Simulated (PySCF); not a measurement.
# SVWN5/3-21G run of CH5GaOS (SMILES [OH][GaH][CH2]S)

What is the vertical ionisation energy of CH5GaOS at SVWN5/3-21G? The job is set up through a Python script.

The calculation is run with PySCF 2.14.0.

1 further run of the same task is left out (set aside as unsound or not needed).

## 1. The molecule

CH5GaOS has 9 atoms, charge 0, and is taken as a singlet. SMILES: `[OH][GaH][CH2]S`. Geometry: a GFN2-xTB relaxation, a rough one for these elements and not checked as a minimum. This is one conformer, not always the lowest.

Bond lengths: O1–Ga2 1.699 Å, Ga2–C3 2.041 Å, C3–S4 1.826 Å, O1–H5 0.951 Å, Ga2–H6 1.563 Å, C3–H7 1.093 Å, C3–H8 1.092 Å, S4–H9 1.341 Å. Some angles: O1–Ga2–C3 117.7°, Ga2–C3–S4 106.2°, O1–Ga2–H6 121.9°, C3–Ga2–H6 120.4°, Ga2–O1–H5 156.9°, Ga2–C3–H7 114.9°, Ga2–C3–H8 111.5°, S4–C3–H7 109.3°, S4–C3–H8 106.7°, C3–S4–H9 97.5°.

## 2. The energy at SVWN5/3-21G

The input, mol.xyz:

```xyz
9
CH5GaOS
O      0.251100     1.088580    -2.029970
Ga    -0.197400     0.763410    -0.423510
C      0.268670    -1.071740     0.337770
S     -0.538930    -1.165080     1.972650
H      0.330220     1.596080    -2.830420
H     -0.946510     1.816590     0.454730
H      1.338890    -1.264400     0.452160
H     -0.155340    -1.876210    -0.267290
H     -0.350700     0.112760     2.333880
```

The input, calc.py:

```python
from pyscf import gto, dft

molecule = gto.M(
    atom='mol.xyz',
    verbose=3,
    max_memory=1860,
    spin=0,
    charge=0,
    basis='3-21g',
)

mf = dft.RKS(molecule)
mf.xc = 'svwn'
mf.conv_tol = 1e-10
mf.grids.level = 4
mf.kernel()
if not mf.converged:
    mf = mf.newton().run(mf.mo_coeff, mf.mo_occ)

e_final = mf.e_tot
print(f'total energy: {e_final:.8f} hartree')
```

Run with:

```sh
$ OMP_NUM_THREADS=1 python calc.py
```

What it wrote:

```text
converged SCF energy = -2422.02374405692
total energy: -2422.02374406 hartree
```

Wall time 6.9 s (1 thread of Arm Neoverse V1, shared host); peak memory 0.23 GiB.

## 3. The doublet cation, same level

The input, input.xyz:

```xyz
9

O      0.251100     1.088580    -2.029970
Ga    -0.197400     0.763410    -0.423510
C      0.268670    -1.071740     0.337770
S     -0.538930    -1.165080     1.972650
H      0.330220     1.596080    -2.830420
H     -0.946510     1.816590     0.454730
H      1.338890    -1.264400     0.452160
H     -0.155340    -1.876210    -0.267290
H     -0.350700     0.112760     2.333880
```

The input, run.py:

```python
from pyscf import gto, dft

mol = gto.M(
    atom='input.xyz',
    verbose=4,
    charge=1,
    max_memory=1860,
    basis='3-21g',
    spin=1,
)

mf = dft.UKS(mol, xc='svwn')
mf.conv_tol = 1e-10
mf.grids.level = 4
mf.kernel()
if not mf.converged:
    mf = mf.newton().run(mf.mo_coeff, mf.mo_occ)

e_final = mf.e_tot
print('E(%s) = %.9f' % ('SVWN5', e_final))
```

Run with:

```sh
$ OMP_NUM_THREADS=1 python run.py
```

What it wrote:

```text
PySCF version 2.14.0

[INPUT] num. atoms = 9
[INPUT] num. electrons = 65
[INPUT] charge = 1
[INPUT] spin (= nelec alpha-beta = 2S) = 1
[INPUT] symmetry False subgroup None
[INPUT] Mole.unit = angstrom
[INPUT] Symbol           X                Y                Z      unit          X                Y                Z       unit  Magmom
[INPUT]  1 O      0.251100000000   1.088580000000  -2.029970000000 AA    0.474510229878   2.057118064679  -3.836087341083 Bohr   0.0
[INPUT]  2 Ga    -0.197400000000   0.763410000000  -0.423510000000 AA   -0.373031936989   1.442635820754  -0.800317911015 Bohr   0.0
[INPUT]  3 C      0.268670000000  -1.071740000000   0.337770000000 AA    0.507712717887  -2.025295076741   0.638292793094 Bohr   0.0
[INPUT]  4 S     -0.538930000000  -1.165080000000   1.972650000000 AA   -1.018430100312  -2.201682113208   3.727768239623 Bohr   0.0
[INPUT]  5 H      0.330220000000   1.596080000000  -2.830420000000 AA    0.624025360854   3.016154072896  -5.348718617491 Bohr   0.0
[INPUT]  6 H     -0.946510000000   1.816590000000   0.454730000000 AA   -1.788644674162   3.432857580624   0.859315160623 Bohr   0.0
[INPUT]  7 H      1.338890000000  -1.264400000000   0.452160000000 AA    2.530135410919  -2.389369711900   0.854458564483 Bohr   0.0
[INPUT]  8 H     -0.155340000000  -1.876210000000  -0.267290000000 AA   -0.293550056190  -3.545523052170  -0.505104895835 Bohr   0.0
[INPUT]  9 H     -0.350700000000   0.112760000000   2.333880000000 AA   -0.662726951885   0.213085517806   4.410394007600 Bohr   0.0

nuclear repulsion = 332.627466832782
number of shells = 37
number of NR pGTOs = 126
number of NR cGTOs = 63
basis = 3-21g
ecp = {}

[... 105 lines left out ...]
converged SCF energy = -2421.71537262466  <S^2> = 0.75088052  2S+1 = 2.0008803
E(SVWN5) = -2421.715372625
```

Wall time 16 s (1 thread of Arm Neoverse V1, shared host); peak memory 0.23 GiB.

## 4. What came out

Level: SVWN5/3-21G.

| quantity | value |
| --- | --- |
| singlet CH5GaOS: total energy | -2422.02374 Eh |
| singlet CH5GaOS: dipole moment | 3.52 D |
| singlet CH5GaOS: HOMO energy | -5.15 eV |
| singlet CH5GaOS: LUMO energy | -1.54 eV |
| singlet CH5GaOS: HOMO–LUMO gap | 3.61 eV |
| doublet cation: total energy | -2421.71537 Eh |
| doublet cation: HOMO energy (highest over α and β) | -11.86 eV |
| doublet cation: LUMO energy (lowest over α and β) | -11.46 eV |
| doublet cation: ⟨S²⟩ | 0.751 |
| vertical ionisation energy (to the doublet cation) | 8.391 eV |

In words: The vertical ionisation energy comes to 8.39 eV (810 kJ/mol). −ε(HOMO) before ionisation, 5.15 eV, is 3.25 eV below this ionisation energy. Mulliken charges (doublet cation) run from -1.02 on C3 to +0.80 on Ga2.
